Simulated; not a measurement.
# H started in the widest void in perovskite CaTiO3, 41 atoms, charge −1, part 3 of 3

PAW.

## Step 4: r²SCAN single point

File in.yaml:

```yaml
crystal:
  lattice:
    - [7.682614, 0.000000, 0.000000]
    - [0.000000, 7.682614, 0.000000]
    - [0.000000, 0.000000, 7.682614]
  atoms:
    - { symbol: Ca, position: [0.006766, 0.989872, 0.975536] }
    - { symbol: Ca, position: [0.004057, 0.982609, 0.486585] }
    - { symbol: Ca, position: [0.998137, 0.468609, 0.981084] }
    - { symbol: Ca, position: [0.981913, 0.493577, 0.500935] }
    - { symbol: Ca, position: [0.490953, 0.020967, 0.041752] }
    - { symbol: Ca, position: [0.505056, 0.003954, 0.508923] }
    - { symbol: Ca, position: [0.487511, 0.525444, 0.013291] }
    - { symbol: Ca, position: [0.492556, 0.506752, 0.521847] }
    - { symbol: Ti, position: [0.247950, 0.267360, 0.267795] }
    - { symbol: Ti, position: [0.251931, 0.243027, 0.754377] }
    - { symbol: Ti, position: [0.241790, 0.754914, 0.246828] }
    - { symbol: Ti, position: [0.252576, 0.752148, 0.751174] }
    - { symbol: Ti, position: [0.749324, 0.253681, 0.252320] }
    - { symbol: Ti, position: [0.744573, 0.243682, 0.753170] }
    - { symbol: Ti, position: [0.748552, 0.747923, 0.252387] }
    - { symbol: Ti, position: [0.749894, 0.747527, 0.759178] }
    - { symbol: O, position: [0.216720, 0.218034, 0.006185] }
    - { symbol: O, position: [0.324223, 0.231811, 0.523691] }
    - { symbol: O, position: [0.293712, 0.794378, 0.990970] }
    - { symbol: O, position: [0.200697, 0.723776, 0.492741] }
    - { symbol: O, position: [0.801034, 0.217849, 0.009693] }
    - { symbol: O, position: [0.714479, 0.293170, 0.509626] }
    - { symbol: O, position: [0.703564, 0.793571, 0.999801] }
    - { symbol: O, position: [0.786577, 0.723230, 0.499622] }
    - { symbol: O, position: [0.006469, 0.237989, 0.312833] }
    - { symbol: O, position: [0.004970, 0.290564, 0.724495] }
    - { symbol: O, position: [0.997547, 0.810208, 0.217708] }
    - { symbol: O, position: [0.995223, 0.711658, 0.795552] }
    - { symbol: O, position: [0.506894, 0.297534, 0.216606] }
    - { symbol: O, position: [0.509751, 0.198178, 0.801017] }
    - { symbol: O, position: [0.501659, 0.711653, 0.281037] }
    - { symbol: O, position: [0.497653, 0.771806, 0.698320] }
    - { symbol: O, position: [0.292670, 0.003678, 0.280236] }
    - { symbol: O, position: [0.197418, 0.991715, 0.725874] }
    - { symbol: O, position: [0.219055, 0.521203, 0.165355] }
    - { symbol: O, position: [0.290616, 0.496750, 0.770624] }
    - { symbol: O, position: [0.712630, 0.010957, 0.288888] }
    - { symbol: O, position: [0.792971, 0.000143, 0.715685] }
    - { symbol: O, position: [0.796486, 0.509157, 0.216867] }
    - { symbol: O, position: [0.711404, 0.500823, 0.791384] }
    - { symbol: H, position: [0.236281, 0.439197, 0.407786] }
  symmetry: { detect: false }
kpoints:
  mp_grid: { grid: [1, 1, 1], shift: [0.25, 0.25, 0.25] }
hamiltonian:
  xc: r2scan
total_charge: -1
scf:
  occupations: { method: fermi_dirac, width: 0.01 }
output:
  forces: true
  eigenvalues: true
  populations: true
  charged_corrections: { epsilon: 150 }
  eigenstates: { kpoints: [[0.25, 0.25, 0.25]], e_range: [-6.0, 6.0], localisation: true }
```

Command:

```bash
$ dft run in.yaml --threads 2 --pin off --max-ram 20900MiB --runs-dir r --events-out ev --progress --plain --backend cuda --devices 0, --max-vram 18GiB
```

Log:

```text
Pseudopotentials: kind: paw
Functional definition: r2SCAN
  parameter k0 = 0.174
  parameter k1 = 0.065
  parameter a1 = 4.9479
  exchange = r2scan_x(k0 = k0, k1 = k1, a1 = a1)
  correlation = r2scan_c
Crystal: 41 atoms, lattice volume = 453.448 Å³
Basis set: ecut = 500 eV, 11513 PW (Γ), exchange–correlation on 240×240×240 points (64 copies of the dense FFT grid, shifted against one another)
Bands: 202, of which v1, the nominal top of the filled ones, is band 161 counted from 1 (160 counted from 0)
Symmetry: 1 space group operations
k-points: 1
Non-local potential: Ca, projectors of the file, l = 0: 3, l = 1: 2, l = 2: 2
Non-local potential: Ti, projectors of the file, l = 0: 3, l = 1: 2, l = 2: 3, l = 3: 1
Non-local potential: O, projectors of the file, l = 0: 2, l = 1: 2, l = 2: 1
Non-local potential: H, projectors of the file, l = 0: 2, l = 1: 1
PAW form: soft (Blöchl's): semilocal exchange-correlation on the pseudo side does not see the compensation charge
PAW frozen core: Ca, regenerated for the run's functional (the file was generated under x = pbe(κ = 0.804, μ = 0.2195149727645171), c = pbe(β = 0.06672455060314922))
PAW frozen core: Ti, regenerated for the run's functional (the file was generated under x = pbe(κ = 0.804, μ = 0.2195149727645171), c = pbe(β = 0.06672455060314922))
PAW frozen core: O, regenerated for the run's functional (the file was generated under x = pbe(κ = 0.804, μ = 0.2195149727645171), c = pbe(β = 0.06672455060314922))
PAW one-centre angular grid: Ca, 302 points (default); XC on 160 Gauss nodes
PAW one-centre angular grid: Ti, 590 points (default); XC on 160 Gauss nodes
PAW one-centre angular grid: O, 302 points (default); XC on 160 Gauss nodes
PAW one-centre angular grid: H, 302 points (default); XC on 160 Gauss nodes
Initial density: superposition of atomic densities (neutral atoms scaled as one to the charged cell's electrons: chi_scale 0, normalization atom), corrected by the library's trained network
Initial wavefunctions: pseudopotential atomic-orbital guess
Functional: x = r2scan, c = r2scan; τ floored in thin density (d = 2e-4 eV/Å³)
SCF iter   1: F=—  HF=-48331.572147 eV  |F-HF|=—  |Δ(HF+E_count)|=         —  Δρ=2.41e-2  dr2=3.47e0  dr2_τ=2.03e0  ethr=1.77e-3  ⟨swp⟩=6.0  Hψ=841  notcnv=0  defer=8
preconditioner: auto → Resta (q_TF=auto, 2.577 Å⁻¹)  ε∞=4.7  [insulator: Δε(μ)=2.734 eV  Ē_g=14.183 eV  σ=0.010 eV  W_gap=1.00  n_scr=122 (ndim 8)  ℏωp=27.1 eV  f_vac=0.001  D(μ)=0.00/eV (n_scr^D=0)  ε∞_Penn≈4.7]
SCF iter   2: F=—  HF=-48332.132402 eV  |F-HF|=—  |Δ(HF+E_count)|=   5.60e-1  Δρ=1.14e-2  dr2=3.83e-1  dr2_τ=1.31e-1  ethr=1.08e-3  ⟨swp⟩=2.0  Hψ=383  notcnv=0  defer=36
SCF iter   3: F=—  HF=-48332.082434 eV  |F-HF|=—  |Δ(HF+E_count)|=   5.00e-2  Δρ=4.23e-3  dr2=8.80e-2  dr2_τ=3.98e-3  ethr=1.19e-4  ⟨swp⟩=3.0  Hψ=245  notcnv=0  defer=36
SCF iter   4: F=—  HF=-48332.068808 eV  |F-HF|=—  |Δ(HF+E_count)|=   1.36e-2  Δρ=1.90e-3  dr2=1.33e-2  dr2_τ=1.53e-3  ethr=2.73e-5  ⟨swp⟩=3.0  Hψ=245  notcnv=0  defer=36
SCF iter   5: F=—  HF=-48332.064709 eV  |F-HF|=—  |Δ(HF+E_count)|=   4.10e-3  Δρ=6.59e-4  dr2=2.22e-3  dr2_τ=2.02e-4  ethr=4.12e-6  ⟨swp⟩=2.0  Hψ=362  notcnv=0  defer=36
SCF iter   6: F=—  HF=-48332.066182 eV  |F-HF|=—  |Δ(HF+E_count)|=   1.47e-3  Δρ=2.79e-4  dr2=3.03e-4  dr2_τ=4.10e-5  ethr=6.88e-7  ⟨swp⟩=2.0  Hψ=325  notcnv=0  defer=36
SCF iter   7: F=—  HF=-48332.064495 eV  |F-HF|=—  |Δ(HF+E_count)|=   1.69e-3  Δρ=8.54e-5  dr2=3.26e-5  dr2_τ=3.32e-6  ethr=9.41e-8  ⟨swp⟩=2.0  Hψ=240  notcnv=0  defer=36
SCF iter   8: F=—  HF=-48332.065530 eV  |F-HF|=—  |Δ(HF+E_count)|=   1.04e-3  Δρ=3.33e-5  dr2=4.73e-6  dr2_τ=6.20e-7  ethr=1.01e-8  ⟨swp⟩=2.0  Hψ=306  notcnv=0  defer=36
SCF iter   9: F=—  HF=-48332.065531 eV  |F-HF|=—  |Δ(HF+E_count)|=   4.85e-7  Δρ=1.14e-5  dr2=6.08e-7  dr2_τ=6.92e-8  ethr=1.47e-9  ⟨swp⟩=2.0  Hψ=255  notcnv=0  defer=36
SCF iter  10: F=-48332.065531 eV  HF=-48332.065531 eV  |F-HF|=2.22e-8  |Δ(HF+E_count)|=   1.67e-8  Δρ=4.45e-6  dr2=8.11e-8  dr2_τ=9.25e-9  ethr=3.11e-11  ⟨swp⟩=14.0  Hψ=975  notcnv=0
SCF 1 converged in 10 iterations: F = -48332.065531 eV  dr2 = 8.11e-8
NSCF: frozen V_eff on 1 k-points
SCF converged after 10 iterations
Free energy (F): -48332.065531 eV
Harris-Foulkes:  -48332.065531 eV  (|F-HF|=2.22e-8)
Internal energy: -48332.065531 eV  (E = F + TS)
E sigma→0 (E₀):  -48332.065531 eV
Fermi energy:    10.889624 eV
--- Per-component energies (eV) ---
  E_band       = -2465.296604
  E_kinetic    = 8700.835410
  E_local      = -19033.466136  (includes V_loc(G=0)·N_el)
  E_nonlocal   = 1657.117713
  E_hartree    = 6944.094258
  E_xc         = -3653.174666
  E_vxc        = -5226.675508  (∫ρ·V_xc dr)
  E_paw        = -19184.072162  (= ΣΔE_a)
  E_vpaw       = -2783.963027  (= ΣTr[D̂ρ^β])
  E_aug_tail   = 0.025521  (compensation charges beyond the density's cutoff)
  E_vtau       = 332.645073  (kinetic-family band-sum trace: ∫τ·v_τ [+ j·A + Jᵃ·Aᵃ] dr)
  E_ewald      = -23758.865907
  E_core_change = -4.559561  (= ΣΔE_core)
  E_smearing   = -0.000000  (= −TS)
  E_closure    = -0.000000  (closes the sum)
  E_deformation_potential = -19.864695  (in the stress; not in F)
  Σ components = -48332.065531   (vs F -48332.065531, Δ=0.00e0)
--- Forces (eV/Å), atoms counted from 1 ---
  atom   1  Ca    -0.02733466     0.01382760     0.01590257
  atom   2  Ca    -0.01432789     0.02096956     0.00698409
  atom   3  Ca     0.00391687     0.01931814     0.02796983
  atom   4  Ca     0.03943548     0.01708679    -0.00272294
  atom   5  Ca     0.03725606     0.00432484    -0.02537917
  atom   6  Ca     0.01861209    -0.01943300     0.01934552
  atom   7  Ca     0.02984454    -0.01983454    -0.01488012
  atom   8  Ca    -0.01683128    -0.00788748    -0.03959406
  atom   9  Ti     0.00538549     0.29511761     0.20636691
  atom  10  Ti     0.01894807     0.01861945    -0.03715953
  atom  11  Ti    -0.02107461    -0.08864796     0.02088560
  atom  12  Ti    -0.02005051    -0.00803148    -0.02031270
  atom  13  Ti     0.00125752    -0.02402511    -0.01007637
  atom  14  Ti    -0.00206710    -0.04325719     0.02055717
  atom  15  Ti    -0.00466560     0.00711827    -0.01296231
  atom  16  Ti    -0.01186456     0.04350216    -0.00252775
  atom  17  O     -0.00314433    -0.04238299    -0.04194038
  atom  18  O      0.00383506    -0.08009641     0.09776543
  atom  19  O     -0.01511380     0.04137769    -0.02327717
  atom  20  O      0.01600228     0.03758208     0.02649160
  atom  21  O     -0.03651973    -0.00447832     0.01295192
  atom  22  O      0.01382115    -0.01749141     0.00055022
  atom  23  O      0.02313692    -0.01432433    -0.02514258
  atom  24  O     -0.02455828    -0.00236807     0.00489262
  atom  25  O     -0.05538767    -0.03245934    -0.03990468
  atom  26  O      0.01360512    -0.02690356    -0.02245956
  atom  27  O      0.00484633    -0.03157941    -0.00477788
  atom  28  O      0.00903827     0.00793378    -0.00247900
  atom  29  O      0.03621955    -0.01864088     0.00761925
  atom  30  O      0.01927946     0.02199196    -0.01059113
  atom  31  O      0.02788773     0.00904992     0.02097926
  atom  32  O     -0.02313342     0.00622623     0.04186689
  atom  33  O     -0.04091204    -0.04700615    -0.00329237
  atom  34  O      0.04605028    -0.01246548    -0.00084617
  atom  35  O     -0.02807042     0.08026027    -0.08334422
  atom  36  O     -0.01742472    -0.00461453     0.00951893
  atom  37  O      0.03282138     0.00975276    -0.01270253
  atom  38  O     -0.02424543     0.02345473     0.00847480
  atom  39  O     -0.01425622     0.02765015     0.00548964
  atom  40  O      0.00903157    -0.01290192    -0.00650213
  atom  41  H     -0.00922112    -0.14641449    -0.11183930
  max |Σ_I F_I| component: 1.02e-4 eV/Å
--- Charged-cell corrections in eV (Makov–Payne, q = -1.000 e, ε = 150.000) ---
  F (periodic)     = -48332.065531  (uncorrected; the corrections below are reported, never added to it)
  E_corr1          = +0.017727  (monopole, q²α_M/2εL)
  F Makov-Payne    = -48332.047804  (F + E_corr1; no measured alignment; for a localised charge, not one spread in a band: unchecked)
--- Band table (eV) ---
  k-point 0: bands = ["-49.9011", "-49.8983", "-49.8639", "-49.8315", "-49.7486", "-49.6270", "-49.5555", "-49.1707", "-30.8267", "-30.8108", "-30.7577", "-30.7501", "-30.6695", "-30.6056", "-30.5715", "-30.4636", "-25.1457", "-25.1337", "-25.1223", "-25.1194", "-25.1108", "-25.1045", "-25.0767", "-25.0711", "-25.0615", "-25.0547", "-25.0357", "-25.0312", "-24.9838", "-24.9743", "-24.9613", "-24.8650", "-24.8445", "-24.8081", "-24.7970", "-24.7786", "-24.7696", "-24.5788", "-24.3156", "-24.2317", "-11.3836", "-11.3750", "-11.3299", "-11.2668", "-11.2341", "-11.2152", "-11.1974", "-11.1696", "-11.1390", "-11.1260", "-11.1064", "-11.0701", "-11.0331", "-11.0000", "-10.9761", "-10.9672", "-10.9356", "-10.9233", "-10.8842", "-10.8675", "-10.8228", "-10.8123", "-10.7992", "-10.7723", "-9.2168", "-8.7235", "-8.7057", "-8.6622", "-8.6037", "-8.5537", "-8.5311", "-8.4831", "-8.4388", "-8.3855", "-8.3275", "-8.2848", "-8.2753", "-8.2572", "-8.1897", "-8.1589", "-8.1069", "-8.0829", "-8.0524", "-8.0184", "-7.9750", "-7.9198", "-7.7279", "-7.6460", "4.2681", "4.4656", "4.4774", "4.5735", "4.6304", "4.6428", "4.6683", "4.7287", "4.7457", "4.7698", "4.8333", "4.8800", "4.9256", "4.9453", "5.0194", "5.0603", "5.1860", "5.3031", "5.4686", "5.5211", "5.5634", "5.5748", "5.6178", "5.6656", "5.6977", "5.7424", "5.7820", "5.8035", "5.8817", "5.9303", "5.9795", "5.9927", "6.0321", "6.0803", "6.1298", "6.1470", "6.2426", "6.3071", "6.3994", "6.6984", "6.7983", "6.8141", "6.9851", "7.0269", "7.1671", "7.2307", "7.3061", "7.4111", "7.4386", "7.4823", "7.5192", "7.5530", "7.5916", "7.6153", "7.6458", "7.6679", "7.7161", "7.7485", "7.8117", "7.8341", "7.8737", "7.9430", "7.9871", "8.0470", "8.0768", "8.1512", "8.2277", "8.2845", "8.3608", "8.3843", "8.4311", "8.6266", "9.9747", "11.8046", "11.9003", "11.9402", "12.0186", "12.0748", "12.3282", "12.5191", "12.5842", "12.6177", "12.6778", "12.7265", "12.7959", "12.8343", "12.8772", "12.9126", "12.9701", "13.0265", "13.0938", "13.1196", "13.1799", "13.2161", "13.3102", "13.3735", "14.1110", "14.2859", "14.3870", "14.4448", "14.4903", "14.5938", "14.8844", "14.9969", "15.1273", "15.5589", "15.6555", "15.8091", "15.9740", "16.1300", "16.2844", "16.3291", "16.3695", "16.4009"]
--- Löwdin populations: 41 sites ---
  site symbol       q [e]
     0     Ca      8.2830
     1     Ca      8.2829
     2     Ca      8.2850
     3     Ca      8.2789
     4     Ca      8.2843
     5     Ca      8.2819
     6     Ca      8.2839
     7     Ca      8.2804
     8     Ti     10.7881
     9     Ti     10.6978
    10     Ti     10.6812
    11     Ti     10.6937
    12     Ti     10.6864
    13     Ti     10.6938
    14     Ti     10.6891
    15     Ti     10.6884
    16      O      6.9615
    17      O      6.8708
    18      O      6.9102
    19      O      6.9254
    20      O      6.9260
    21      O      6.9168
    22      O      6.9001
    23      O      6.9289
    24      O      6.9108
    25      O      6.9550
    26      O      6.9230
    27      O      6.9268
    28      O      6.9198
    29      O      6.8900
    30      O      6.9315
    31      O      6.9259
    32      O      6.9645
    33      O      6.9048
    34      O      6.9237
    35      O      6.9426
    36      O      6.9308
    37      O      6.9130
    38      O      6.8903
    39      O      6.9250
    40      H      1.3175
  spilling = 0.008342 (of n_electrons = 322.000000)
```

Run time: 8.9 s. Hardware: 1 × NVIDIA H100 80GB HBM3 with 2 threads of AMD EPYC 7R13, shared host; peak host memory 2 GiB.

Spacing of the frontier levels at the single k point (¼, ¼, ¼): 1.83 eV (9.975 to 11.805 eV).

Frontier states and how far they spread:

```tsv
level (eV)	spin	filling	atoms sharing it	main element	its share	largest atom
0.00	both	2.00	6.0	O	0.46	H41 (0.30)
1.83	both	0.00	8.3	Ti	0.78	Ti16 (0.19)
1.93	both	0.00	8.6	Ti	0.78	Ti16 (0.20)
1.97	both	0.00	8.8	Ti	0.78	Ti16 (0.22)
2.04	both	0.00	7.0	Ti	0.78	Ti13 (0.27)
2.10	both	0.00	6.7	Ti	0.78	Ti13 (0.29)
2.35	both	0.00	5.7	Ti	0.74	Ti12 (0.35)
```

The largest force by r²SCAN is 0.36 eV/Å, on Ti9: the geometry is not this level's minimum.

## Step 5: Outcome

What follows sums up all 3 parts.

| level | time | top filled to lowest empty (eV) |
| --- | --- | --- |
| PBEsol, relaxation | 50 s (GPU) | 1.51 |
| HSE06 | 26 s (GPU) | 2.89 |
| r²SCAN | 8.9 s (GPU) | 1.83 |

| quantity | value |
| --- | --- |
| relaxation | 14 recorded steps, 4.49 eV gained |
| largest shift | 0.89 Å (H41) |

**What this shows.** Relaxation gains 4.49 eV, with shifts up to 0.89 Å (H41). At the same k points, PBEsol gives a spacing 1.37 eV smaller and r²SCAN gives a spacing 1.06 eV smaller than the 2.89 eV of HSE06. In a defect cell this spacing can involve defect levels, so it need not be the gap. The price of HSE06 is about 2.9 times the time of r²SCAN here.
